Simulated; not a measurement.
# C3H8BN: single point in a Gaussian basis from a Python script

Aim: a single point in a Gaussian basis, for C3H8BN, run from a script. SMILES: B[N@@]1C[C@H]1C.

Computed with the Python package of the program. Level of theory: PBE0/6-31G*.

## 1. The structure

Bond lengths: B1–N2 1.542 Å, N2–C3 1.486 Å, N2–C4 1.491 Å, C3–C4 1.463 Å, C4–C5 1.542 Å, B1–H6 1.181 Å, B1–H7 1.183 Å, C3–H8 1.114 Å, C3–H9 1.110 Å, C4–H10 1.110 Å, C5–H11 1.110 Å, C5–H12 1.110 Å, C5–H13 1.111 Å. Angles (14 of 24 angles, heavy atoms first): B1–N2–C3 111.6°, B1–N2–C4 116.3°, C3–N2–C4 58.9°, N2–C3–C4 60.7°, N2–C4–C3 60.4°, N2–C4–C5 118.7°, C3–C4–C5 116.7°, N2–B1–H6 119.3°, N2–B1–H7 122.1°, N2–C3–H8 116.8°, N2–C3–H9 111.9°, C4–C3–H8 116.8°, C4–C3–H9 114.4°, N2–C4–H10 112.4°.

The script holds or builds the structure itself.

## 2. The script

run_energy.py

```python
'''Single point of C3H8BN in a Gaussian basis.'''

from pathlib import Path

import dft
import numpy as np


def main() -> None:
    geometry_ang = [
        ('B', (1.553, -0.8304, -0.3183)),
        ('N', (1.0017, 0.1432, 0.7423)),
        ('C', (0.3758, 1.3365, 0.1168)),
        ('C', (-0.4769, 0.3355, 0.7586)),
        ('C', (-1.3464, -0.5346, -0.1715)),
        ('H', (2.1017, -1.8158, 0.0309)),
        ('H', (1.4967, -0.5957, -1.4766)),
        ('H', (0.3606, 1.3697, -0.9967)),
        ('H', (0.5396, 2.254, 0.7198)),
        ('H', (-0.8581, 0.5943, 1.769)),
        ('H', (-2.3974, -0.185, -0.105)),
        ('H', (-1.3097, -1.5906, 0.1688)),
        ('H', (-1.0405, -0.481, -1.238)),
    ]
    mol = dft.Crystal.molecule()
    for symbol, xyz in geometry_ang:
        mol = mol.atom(symbol, xyz)

    calculation = (
        mol.calculation()
        .basis(gaussian='6-31G*')
        .functional('pbe0')
        .scf(lower_state_search='light')
        .forces()
        .orbitals()
    )
    out = calculation.run(threads=1, backend='cpu', runs_dir='c3h8bn_runs')
    report = out.report

    print(f'E = {report["free_energy_ev"]:.6f} eV = {report["free_energy_ev"] / 27.211386246:.7f} Ha')
    print('converged:', report['converged'], ' doubts:', report['published_state_doubts'] or 'none')

    symbols = [site.symbol for site in mol.cartesian_sites]
    print('forces (eV/A)')
    for symbol, f in zip(symbols, report['forces_ev_ang']):
        print(f'  {symbol:2s} {f[0]:9.4f} {f[1]:9.4f} {f[2]:9.4f}')

    charges = report['charge_distribution']
    print('dipole moment', round(4.803205 * float(np.linalg.norm(charges['dipole_moment_e_ang'])), 3), 'D')
    print('Mulliken:', [(s, round(q, 3)) for s, q in zip(symbols, charges['mulliken_charges_e'])])

    lines = Path(report['orbitals_path']).read_text().splitlines()
    field_of = lambda key: [line.split('=')[1].strip() for line in lines if line.startswith(key)]
    orbitals = [(27.211386 * float(e), s, float(n)) for e, s, n in zip(field_of('Ene='), field_of('Spin='), field_of('Occup='))]
    homo = max(e for e, _, n in orbitals if n > 0.5)
    lumo = min(e for e, _, n in orbitals if n < 0.5)
    for e, spin, n in sorted(orbitals):
        if homo - 10 < e < lumo + 5:
            print(f'{spin:6s} {e:10.3f} eV  occupation {n:.0f}')


if __name__ == '__main__':
    main()
```

## 3. What the engine is handed

The package turns the script's settings into the engine's input:

```yaml
crystal:
  periodic: [false, false, false]
  atoms:
    - { symbol: B, position_ang: [1.553, -0.8304, -0.3183] }
    - { symbol: "N", position_ang: [1.0017, 0.1432, 0.7423] }
    - { symbol: C, position_ang: [0.3758, 1.3365, 0.1168] }
    - { symbol: C, position_ang: [-0.4769, 0.3355, 0.7586] }
    - { symbol: C, position_ang: [-1.3464, -0.5346, -0.1715] }
    - { symbol: H, position_ang: [2.1017, -1.8158, 0.0309] }
    - { symbol: H, position_ang: [1.4967, -0.5957, -1.4766] }
    - { symbol: H, position_ang: [0.3606, 1.3697, -0.9967] }
    - { symbol: H, position_ang: [0.5396, 2.254, 0.7198] }
    - { symbol: H, position_ang: [-0.8581, 0.5943, 1.769] }
    - { symbol: H, position_ang: [-2.3974, -0.185, -0.105] }
    - { symbol: H, position_ang: [-1.3097, -1.5906, 0.1688] }
    - { symbol: H, position_ang: [-1.0405, -0.481, -1.238] }
basis:
  gaussian:
    orbitals: "6-31G*"
hamiltonian:
  xc: pbe0
scf:
  lower_state_search: light
output:
  orbitals: {}
  forces: true
```

## 4. Launch

Launch:

```
$ python run_energy.py
```

Standard output:

```text
E = -5399.493667 eV = -198.4277324 Ha
converged: True  doubts: none
forces (eV/A)
  B    -0.7699    1.5427    2.2009
  N     0.4171   -1.2189   -2.5240
  C     0.2491    0.4533    0.4049
  C    -0.1632   -0.5125   -0.4501
  C    -0.2387    0.0121    0.9064
  H     0.0498   -0.4085    0.3099
  H     0.0346    0.3200   -0.4503
  H     0.0882    0.3964    0.8876
  H     0.1049   -0.3192   -0.8866
  H     0.0100   -0.4665   -0.6728
  H     0.3626   -0.2354   -0.0845
  H    -0.1874    0.4003   -0.2670
  H     0.0429    0.0361    0.6256
dipole moment 1.875 D
Mulliken: [('B', 0.192), ('N', -0.424), ('C', -0.252), ('C', -0.036), ('C', -0.548), ('H', -0.014), ('H', -0.028), ('H', 0.179), ('H', 0.185), ('H', 0.189), ('H', 0.183), ('H', 0.188), ('H', 0.185)]
Alpha     -16.475 eV  occupation 2
Alpha     -13.996 eV  occupation 2
Alpha     -13.616 eV  occupation 2
Alpha     -12.107 eV  occupation 2
Alpha     -11.756 eV  occupation 2
Alpha     -11.033 eV  occupation 2
Alpha     -10.478 eV  occupation 2
Alpha      -9.961 eV  occupation 2
Alpha      -8.938 eV  occupation 2
Alpha      -8.576 eV  occupation 2
Alpha      -6.780 eV  occupation 2
Alpha      -0.895 eV  occupation 0
Alpha       3.062 eV  occupation 0
Alpha       3.335 eV  occupation 0
Alpha       3.589 eV  occupation 0
Alpha       3.910 eV  occupation 0
Alpha       3.948 eV  occupation 0
```

Run time: 5 s. Hardware: 1 thread of Arm Neoverse V1, shared host; peak memory 0.24 GiB.

Lines on the test bed's own set-up are left out of the output.

## 5. Size and end state of the run

From the engine's report, whether the script printed it or not:

| item | value |
| --- | --- |
| SCF cycles in all | 19 |
| orbitals | 91 |
| total energy (eV) | -5399.49367 |

## 6. Orbitals and fields

Orbitals, density, ELF and potential are computed afterwards from the orbital file.

Frontier orbitals at PBE0/6-31G*, with the share of their density that lies nearest to each atom:

| orbital | energy (eV) | lies on |
| --- | --- | --- |
| HOMO | -6.78 | N2 57 %; C3 9 %; H7 6 % |
| LUMO | -0.90 | B1 54 %; H6, H7 about 12 % each; N2 7 % |

ELF in a plane through or near 5 of the atoms.

Ten even steps from ' ' (0.00) to '@' (1.00):
```
                                                        
                                                        
                                                        
                                                        
                            ..::--::..                  
                            ::**##++--..                
          ..::::::..      ..--##%%##++--======..        
        ..::--====--::    ..==##**++**%%@@@@%%==        
          --==++==::..::..  --++----**@@@@@@@@**..      
          ..::--..::--++--..--##%%##****%%%%##--        
            ....::==++++--::--++##++::........          
                ..--==**##++##@@%%++--                  
                  ..--##**--::####--..                  
                    ::++****####++..                    
                    ..==%%@@@@@@%%::                    
                      ++@@@@@@@@@@--                    
                      ==##@@@@@@##..                    
                          ..::..                        
                                                        
                                                        
```
The map spans 10.0 Å across and 10.0 Å up, centred on the molecule. Atoms in the plane (x, y in Å): B1 (-1.7, 0.4), C3 (0.0, -1.4), C5 (1.1, 0.9), H9 (0.1, -2.4), H11 (2.2, 0.9).

On the surface of density 0.002 e/bohr³ the electrostatic potential runs from -1.68 V near N2 to 1.01 V near B1.

## 7. Outcome

| quantity | value |
| --- | --- |
| total energy | -5399.4937 eV |
| largest force | 2.834 eV/Å |
| dipole moment | 1.88 D |
| HOMO-LUMO gap of the mean field (PBE0/6-31G*) | 5.89 eV |

In words: Forces reach 2.83 eV/Å, so the atoms aren't at rest. What to keep in mind:
- The geometry is a force-field or estimated start, not a minimum of this method, and the basis set is short of its limit.
- Alpha marks a spatial orbital of a restricted run, filled by both spins.
- Levels such as HOMO and LUMO are orbital energies: with these approximate functionals they aren't the ionisation energy and electron affinity, and their gap isn't the fundamental gap.
